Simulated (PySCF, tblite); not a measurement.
# C₅H₉B₂FO: geometry, infrared bands and NMR shifts

Aim: predict the infrared bands and NMR shifts of C₅H₉B₂FO (`BOB/C=C\C/C=C/F`).

Programs: tblite 0.8.0 and PySCF 2.14.0, with density-fitted response routines of our own. Each step states its level of theory. These are calculated values for one molecule in the gas phase, unless marked as measured. Atoms are numbered from 0 throughout.

### Step 1. Starting geometry

18 atoms, charge 0, multiplicity 1; geometry from: force field or distance geometry start.

Bonds of the start (Å): B0–O1 1.47, O1–B2 1.44, B2–C3 1.58, C3–C4 1.34, C4–C5 1.49, C5–C6 1.49, C6–C7 1.34, C7–F8 1.37, B0–H9 1.20, B0–H10 1.19, B2–H11 1.18, C3–H12 1.08, C4–H13 1.09, C5–H14 1.11, C5–H15 1.13, C6–H16 1.08, C7–H17 1.09.

### Step 2. Relaxing the molecule with GFN2-xTB

The job: settings as JSON, then the geometry in Å.

```
{"job": {"kind": "relax", "xc": "GFN2-xTB", "basis": "xTB"}, "charge": 0, "multiplicity": 1}
B      3.556000    -0.430800     0.064100
O      2.593700    -1.255400     0.815600
B      1.356700    -1.274000     0.080600
C      0.971900    -0.032800    -0.817700
C     -0.112000     0.695500    -0.538800
C     -0.950600     0.300000     0.621200
C     -2.339700    -0.022200     0.179700
C     -3.304000     0.730200     0.729900
F     -4.593100     0.456600     0.350700
H      3.150100     0.672300    -0.177200
H      4.703400    -0.491800     0.372100
H      0.759800    -2.278500    -0.106800
H      1.621900     0.208100    -1.652300
H     -0.338700     1.545200    -1.185200
H     -0.963400     1.078400     1.418300
H     -0.480900    -0.603000     1.117000
H     -2.562000    -0.810800    -0.523100
H     -3.077900     1.519300     1.445800
```

Started as:

```sh
$ OMP_NUM_THREADS=1 python probes_run.py task.json out
```

One launch serves the whole session: the jobs run in the order shown.

The log of the run:

```text
step      E/eV     max force
  0    -721.68494    3.709
  1    -722.14482    2.589
  2    -722.44819    2.735
  3    -722.62097    1.086
  4    -722.73455    0.572
  5    -722.77404    0.518
  6    -722.81980    0.683
  7    -722.86063    0.725
  8    -722.90369    0.687
  9    -722.94432    0.582
 10    -722.98803    0.469
 11    -723.02197    0.367
 12    -723.04754    0.426
 13    -723.07040    0.401
 14    -723.09251    0.329
 15    -723.11131    0.300
 16    -723.12287    0.214
 17    -723.12876    0.226
 18    -723.13333    0.149
 19    -723.13758    0.159
 20    -723.14184    0.162
 21    -723.14604    0.174
 22    -723.14986    0.190
 23    -723.15356    0.130
 24    -723.15744    0.204
 25    -723.16210    0.249
 26    -723.16792    0.255
 27    -723.17563    0.200
 28    -723.18833    0.261
 29    -723.21410    0.471
 30    -723.24223    0.676
 31    -723.28891    0.613
 32    -723.32874    0.685
 33    -723.35598    0.568
 34    -723.34082    0.942
 35    -723.39518    0.367
 36    -723.41641    0.317
 37    -723.45945    0.295
 38    -723.47504    0.539
 39    -723.49217    0.427
 40    -723.52100    0.377
 41    -723.55084    0.392
 42    -723.56883    0.280
 43    -723.57552    0.322
 44    -723.58457    0.212
 45    -723.59210    0.240
 46    -723.59935    0.153
 47    -723.60337    0.164
 48    -723.60797    0.148
 49    -723.61143    0.109
 50    -723.61374    0.093
 51    -723.61532    0.088
 52    -723.61686    0.095
 53    -723.61836    0.094
 54    -723.61994    0.117
 55    -723.62139    0.096
 56    -723.62259    0.069
 57    -723.62360    0.068
 58    -723.62448    0.067
 59    -723.62518    0.060
 60    -723.62574    0.054
 61    -723.62624    0.055
 62    -723.62674    0.052
 63    -723.62727    0.054
 64    -723.62779    0.050
 65    -723.62827    0.043
 66    -723.62868    0.041
 67    -723.62898    0.034
 68    -723.62920    0.035
 69    -723.62941    0.038
 70    -723.62967    0.036
 71    -723.63001    0.043
 72    -723.63038    0.043
 73    -723.63073    0.043
 74    -723.63107    0.044
 75    -723.63140    0.040
 76    -723.63168    0.033
 77    -723.63188    0.031
 78    -723.63205    0.027
 79    -723.63224    0.034
 80    -723.63245    0.035
 81    -723.63264    0.023
 82    -723.63279    0.030
 83    -723.63295    0.035
 84    -723.63313    0.038
 85    -723.63332    0.034
 86    -723.63347    0.030
 87    -723.63360    0.028
 88    -723.63376    0.030
 89    -723.63398    0.036
 90    -723.63422    0.033
 91    -723.63444    0.029
 92    -723.63461    0.031
 93    -723.63479    0.028
 94    -723.63498    0.028
 95    -723.63519    0.030
 96    -723.63535    0.027
 97    -723.63548    0.022
 98    -723.63558    0.021
 99    -723.63568    0.018
100    -723.63579    0.020
101    -723.63588    0.020
102    -723.63595    0.019
103    -723.63603    0.027
104    -723.63615    0.031
105    -723.63633    0.048
106    -723.63655    0.056
107    -723.63682    0.048
108    -723.63717    0.053
109    -723.63773    0.063
110    -723.63872    0.080
111    -723.64009    0.094
112    -723.64155    0.097
113    -723.64298    0.093
114    -723.64352    0.136
115    -723.64508    0.140
116    -723.64638    0.073
117    -723.64880    0.168
118    -723.64959    0.252
119    -723.65121    0.079
120    -723.65213    0.171
121    -723.65329    0.090
122    -723.65480    0.092
123    -723.65604    0.088
124    -723.65737    0.100
125    -723.65935    0.096
126    -723.66178    0.134
127    -723.66390    0.117
128    -723.66416    0.212
129    -723.66662    0.099
130    -723.66717    0.056
131    -723.66763    0.056
132    -723.66781    0.038
133    -723.66807    0.046
134    -723.66830    0.039
135    -723.66852    0.032
136    -723.66876    0.035
137    -723.66900    0.045
138    -723.66926    0.046
139    -723.66954    0.048
140    -723.66982    0.038
141    -723.67003    0.033
142    -723.67012    0.018
143    -723.67016    0.015
144    -723.67020    0.014
145    -723.67025    0.016
146    -723.67032    0.014
147    -723.67039    0.022
148    -723.67046    0.022
149    -723.67056    0.031
150    -723.67068    0.043
151    -723.67080    0.053
152    -723.67092    0.055
153    -723.67106    0.052
154    -723.67126    0.040
155    -723.67155    0.042
156    -723.67179    0.035
157    -723.67188    0.090
158    -723.67213    0.042
159    -723.67226    0.024
160    -723.67240    0.042
161    -723.67251    0.019
162    -723.67262    0.021
163    -723.67270    0.014
164    -723.67274    0.016
165    -723.67279    0.028
166    -723.67283    0.026
167    -723.67289    0.018
168    -723.67294    0.017
169    -723.67302    0.016
170    -723.67309    0.021
171    -723.67314    0.016
172    -723.67319    0.017
173    -723.67325    0.022
174    -723.67335    0.034
175    -723.67344    0.026
176    -723.67349    0.015
177    -723.67353    0.013
178    -723.67356    0.017
179    -723.67361    0.020
180    -723.67365    0.018
181    -723.67370    0.014
182    -723.67375    0.017
183    -723.67382    0.022
184    -723.67392    0.027
185    -723.67408    0.034
186    -723.67437    0.048
187    -723.67464    0.065
188    -723.67517    0.080
189    -723.67568    0.124
190    -723.67628    0.055
191    -723.67625    0.077
192    -723.67680    0.067
193    -723.67697    0.035
194    -723.67720    0.027
195    -723.67748    0.032
196    -723.67759    0.038
197    -723.67773    0.026
198    -723.67784    0.021
199    -723.67795    0.022
200    -723.67806    0.027
201    -723.67816    0.016
202    -723.67821    0.014
203    -723.67824    0.011
204    -723.67825    0.010
205    -723.67827    0.009
```

Step by step: (not every step is listed)

| step | energy from step 0 (eV) | largest force (eV/Å) |
| --- | --- | --- |
| 0 | 0.0000 | 3.7093 |
| 1 | -0.4599 | 2.5886 |
| 2 | -0.7632 | 2.7346 |
| 3 | -0.9360 | 1.0861 |
| 4 | -1.0496 | 0.5724 |
| 5 | -1.0891 | 0.5179 |
| 6 | -1.1349 | 0.6826 |
| 7 | -1.1757 | 0.7252 |
| 8 | -1.2188 | 0.6871 |
| 27 | -1.4907 | 0.1997 |
| 46 | -1.9144 | 0.1527 |
| 65 | -1.9433 | 0.0430 |
| 84 | -1.9482 | 0.0377 |
| 103 | -1.9511 | 0.0274 |
| 122 | -1.9699 | 0.0921 |
| 141 | -1.9851 | 0.0326 |
| 160 | -1.9875 | 0.0418 |
| 179 | -1.9887 | 0.0203 |
| 198 | -1.9929 | 0.0213 |
| 200 | -1.9931 | 0.0269 |
| 201 | -1.9932 | 0.0156 |
| 202 | -1.9933 | 0.0136 |
| 203 | -1.9933 | 0.0112 |
| 204 | -1.9933 | 0.0104 |
| 205 | -1.9933 | 0.0090 |

Distances of close pairs at the start and the end, largest changes first:

| bond | before (Å) | after (Å) | change (Å) |
| --- | --- | --- | --- |
| B0–O1 | 1.473 | 1.294 | -0.180 |
| O1–B2 | 1.439 | 1.304 | -0.135 |
| C5–H15 | 1.132 | 1.089 | -0.043 |
| C7–F8 | 1.371 | 1.346 | -0.025 |
| C6–C7 | 1.341 | 1.318 | -0.023 |
| C5–H14 | 1.114 | 1.093 | -0.021 |
| B0–H9 | 1.200 | 1.181 | -0.019 |
| C4–C5 | 1.485 | 1.500 | +0.015 |

The next job starts from the end point, and lists it.

### Step 3. Infrared spectrum with GFN2-xTB

The job: settings as JSON, then the geometry in Å.

```
{"job": {"kind": "ir", "xc": "GFN2-xTB", "basis": "xTB"}, "charge": 0, "multiplicity": 1}
B      4.132544    -1.137789    -0.253015
O      2.933989    -0.837508     0.130013
B      1.720792    -0.520184     0.487392
C      0.956998     0.580350    -0.332276
C     -0.296932     1.007537    -0.185423
C     -1.298602     0.506162     0.812897
C     -2.452208    -0.126398     0.099550
C     -3.691469     0.315008     0.180520
F     -4.701670    -0.276996    -0.483822
H      5.052817    -0.549737     0.196279
H      4.293290    -2.001347    -1.042240
H      1.254765    -1.075038     1.419912
H      1.532328     1.054045    -1.122491
H     -0.690410     1.778095    -0.840899
H     -1.659280     1.343498     1.415587
H     -0.832791    -0.228262     1.468626
H     -2.226860    -0.979090    -0.524269
H     -4.036061     1.153973     0.767722
```

The log of the run:

```text
mode    cm-1     km/mol
  1       8.8      0.55
  2      40.8      0.46
  3      52.2      0.02
  4     113.2      0.13
  5     159.1      1.91
  6     183.6      1.27
  7     202.8      0.65
  8     268.9      1.07
  9     291.3      1.67
 10     354.3      1.21
 11     396.8      2.04
 12     463.4      6.81
 13     500.3      0.71
 14     558.4     22.51
 15     718.6      3.17
 16     736.8      6.42
 17     807.5     88.72
 18     879.9    111.65
 19     904.2      1.64
 20     924.7     15.62
 21     947.8     47.22
 22     973.6      0.72
 23     986.5     31.86
 24    1002.4      2.99
 25    1033.7      7.64
 26    1085.3     99.03
 27    1118.3    209.29
 28    1137.1    108.53
 29    1152.6      1.01
 30    1220.1      5.38
 31    1238.9      6.37
 32    1256.8      1.65
 33    1264.7      6.12
 34    1285.5     25.81
 35    1363.0      8.34
 36    1449.8      2.41
 37    1612.2    419.53
 38    1671.0     20.72
 39    1727.8     57.83
 40    2526.8    222.74
 41    2533.3    156.78
 42    2537.7    180.42
 43    2965.8     29.50
 44    3005.4     15.72
 45    3014.5     11.26
 46    3026.9     94.00
 47    3075.8     12.49
 48    3093.4     32.77
```

Which atoms move in the most intense modes:

| cm⁻¹ | km/mol | atoms |
| --- | --- | --- |
| 880 | 111.7 | H10 35 %, H9 35 %, B0 26 % |
| 1085 | 99.0 | C7 24 %, F8 16 %, C5 12 % |
| 1118 | 209.3 | C7 19 %, C5 16 %, C6 16 %, F8 14 % |
| 1137 | 108.5 | H11 33 %, B2 25 %, H10 11 %, H9 11 % |
| 1612 | 419.5 | O1 54 %, B0 21 %, B2 18 % |
| 2527 | 222.7 | H11 81 % |
| 2533 | 156.8 | H9 48 %, H10 36 %, H11 11 % |
| 2538 | 180.4 | H10 51 %, H9 38 %, B0 11 % |

### Step 4. NMR shieldings: PBE0/pcSseg-1

Settings changed since step 3:

```diff
@@ -1,2 +1,2 @@
-{"job": {"kind": "ir", "xc": "GFN2-xTB", "basis": "xTB"}, "charge": 0, "multiplicity": 1}
+{"job": {"kind": "nmr", "xc": "PBE0", "basis": "pcSseg-1"}, "charge": 0, "multiplicity": 1}
 B      4.132544    -1.137789    -0.253015
```

With the program's defaults for keys left out, this is: GIAO PBE0/pcSseg-1 NMR shielding, non-relativistic, gas phase.

The log of the run:

```text
coarse grid: 15360 points
cycle   1  E = -420.0246657995  dE =  1.188e+00  |g| = 7.326e-01  |ddm| = 3.691e+00
cycle   2  E = -419.8935742755  dE =  1.311e-01  |g| = 1.122e+00  |ddm| = 1.149e+00
cycle   3  E = -420.1235710843  dE = -2.300e-01  |g| = 1.334e-01  |ddm| = 7.460e-01
cycle   4  E = -420.1268717828  dE = -3.301e-03  |g| = 5.051e-02  |ddm| = 1.243e-01
cycle   5  E = -420.1273391885  dE = -4.674e-04  |g| = 1.836e-02  |ddm| = 4.588e-02
cycle   6  E = -420.1274157439  dE = -7.656e-05  |g| = 5.425e-03  |ddm| = 1.683e-02
cycle   7  E = -420.1274220173  dE = -6.273e-06  |g| = 1.867e-03  |ddm| = 5.188e-03
final grid: 149616 points
cycle   8  E = -420.1977320762  dE = -5.827e-05  |g| = 1.094e-02  |ddm| = 3.066e-02
cycle   9  E = -420.1977066279  dE =  2.545e-05  |g| = 1.654e-02  |ddm| = 1.566e-02
cycle  10  E = -420.1977563966  dE = -4.977e-05  |g| = 1.579e-03  |ddm| = 9.511e-03
cycle  11  E = -420.1977569720  dE = -5.755e-07  |g| = 3.534e-04  |ddm| = 1.552e-03
cycle  12  E = -420.1977569925  dE = -2.049e-08  |g| = 1.740e-04  |ddm| = 3.280e-04
cycle  13  E = -420.1977569989  dE = -6.357e-09  |g| = 5.979e-05  |ddm| = 1.622e-04
cycle  14  E = -420.1977569998  dE = -9.609e-10  |g| = 1.525e-05  |ddm| = 6.625e-05
converged SCF energy = -420.1977569998

GIAO shielding tensors (ppm)
atom      isotropic    diamagn.    paramagn.     s11        s22        s33       span
  0 B       60.465     193.325    -132.860     15.345     54.772    111.277     95.932
  1 O       18.739     388.412    -369.673   -120.795     56.340    120.673    241.468
  2 B       67.505     198.143    -130.638     32.887     60.802    108.826     75.939
  3 C       47.884     258.458    -210.574    -57.790     46.986    154.457    212.247
  4 C       18.963     256.789    -237.826   -109.070     21.530    144.430    253.500
  5 C      153.351     247.648     -94.297    132.478    161.095    166.481     34.004
  6 C       69.905     255.846    -185.940    -32.319     92.855    149.179    181.498
  7 C       27.082     250.212    -223.130    -66.128     71.836     75.538    141.665
  8 F      291.629     468.252    -176.623    199.266    296.378    379.243    179.977
  9 H       26.235      28.707      -2.472     25.844     26.254     26.608      0.764
 10 H       26.229      29.784      -3.555     25.809     26.238     26.639      0.831
 11 H       25.912      31.053      -5.141     23.837     25.247     28.652      4.815
 12 H       25.791      32.834      -7.043     23.245     25.093     29.035      5.789
 13 H       24.803      32.865      -8.062     21.751     23.892     28.765      7.014
 14 H       29.123      31.481      -2.358     25.687     28.404     33.277      7.590
 15 H       27.840      31.986      -4.145     23.445     27.287     32.789      9.345
 16 H       26.244      31.239      -4.995     23.949     25.400     29.382      5.433
 17 H       24.792      29.114      -4.322     22.436     23.960     27.978      5.542
```

Wall time 59 s (1 thread of Arm Neoverse N1, shared host); peak memory 0.86 GiB.

Shifts follow as δ = σ(reference) − σ, with reference shieldings (ppm) from runs at the same level and on the same kind of geometry: 1H TMS 31.72, 13C TMS 186.9, 19F CFCl3 170.9, 17O H2O 336.1, 11B BF3·OEt2 100.1. The references are single molecules in the gas phase, so shifts against H2O, NH3, PH3, H3PO4 or CFCl3 are not on the usual liquid scales and can be off by tens of ppm. Atoms listed in one row are averaged.

| atoms | environment | σ (ppm) | δ (ppm) | δ scaled to CDCl3 |
| --- | --- | --- | --- | --- |
| C4 | alkene CH | 19.0 | 168.0 | 162.0 |
| C7 | alkene CH | 27.1 | 159.8 | 154.1 |
| C3 | alkene CH | 47.9 | 139.0 | 133.8 |
| C6 | alkene CH | 69.9 | 117.0 | 112.3 |
| C5 | allylic sp3 CH2 | 153.4 | 33.6 | 30.9 |
| H17 | hydrogen on an alkene CH | 24.79 | 6.93 | 6.63 |
| H13 | hydrogen on an alkene CH | 24.80 | 6.91 | 6.62 |
| H12 | hydrogen on an alkene CH | 25.79 | 5.93 | 5.69 |
| H11 | hydrogen on a boron bonded to C, O | 25.91 | 5.81 | – |
| H9, H10 | hydrogen on a boron bonded to O | 26.23 | 5.48 | – |
| H16 | hydrogen on an alkene CH | 26.24 | 5.47 | 5.27 |
| H14, H15 | hydrogen on an allylic sp3 CH2 | 28.48 | 3.24 | 3.16 |
| B0 | boron bonded to O, 2 H | 60.5 | 39.6 | – |
| B2 | boron bonded to C, O, H | 67.5 | 32.6 | – |
| O1 | oxygen bonded to 2 B | 18.7 | 317.3 | – |
| F8 | vinylic fluorine | 291.6 | -120.7 | – |

The scaled column applies a straight-line fit of computed shieldings to shifts measured in CDCl3, and one for carbons that bear F (root-mean-square error 0.16 ppm for H, 1.9 ppm for C).

The run also stored atomic charges by several schemes (e):

| atoms | Mulliken | IAO | Hirshfeld | ESP fit |
| --- | --- | --- | --- | --- |
| B0 | 0.24 | 0.16 | 0.19 | 0.37 |
| O1 | -0.32 | -0.30 | -0.15 | -0.28 |
| B2 | 0.42 | 0.24 | 0.19 | 0.49 |
| C3 | -0.33 | -0.31 | -0.14 | -0.49 |
| C4 | -0.12 | -0.07 | -0.01 | -0.02 |
| C5 | -0.17 | -0.26 | -0.06 | -0.16 |
| C6 | -0.25 | -0.20 | -0.07 | -0.27 |
| C7 | 0.25 | 0.14 | 0.04 | 0.01 |
| F8 | -0.28 | -0.27 | -0.09 | -0.16 |

Mayer bond orders: B0–O1 1.24, O1–B2 1.16, B2–C3 1.00, C3–C4 1.89, C4–C5 1.02, C5–C6 1.02, C6–C7 1.89, C7–F8 0.94.

### Step 5. Summary of results

```
                                                              quantity                                         value
                             strongest single infrared mode (GFN2-xTB)                         1612 cm⁻¹, 420 km/mol
                                          zero-point energy (GFN2-xTB)                                 82.7 kcal/mol
                                13C shifts against TMS (PBE0/pcSseg-1)          168.0, 159.8, 139.0, 117.0, 33.6 ppm
1H shifts against TMS (PBE0/pcSseg-1, means over atoms taken as alike)  6.93, 6.91, 5.93, 5.81, 5.48, 5.47, 3.24 ppm
                           11B shifts against BF3·OEt2 (PBE0/pcSseg-1)                                39.6, 32.6 ppm
                                17O shifts against H2O (PBE0/pcSseg-1)                                     317.3 ppm
                              19F shifts against CFCl3 (PBE0/pcSseg-1)                                    -120.7 ppm
```

What this shows: Relaxing lowered the energy by 1.993 eV in 205 steps; the close pair that moved most is B0–O1, from 1.473 to 1.294 Å. All 48 modes are real, so the xTB geometry is a minimum. The strongest single mode, at 1612 cm⁻¹, moves mainly O1. GFN2-xTB is a fitted tight-binding method: band positions and strengths are rough. Its intensities can rank the bands wrongly.
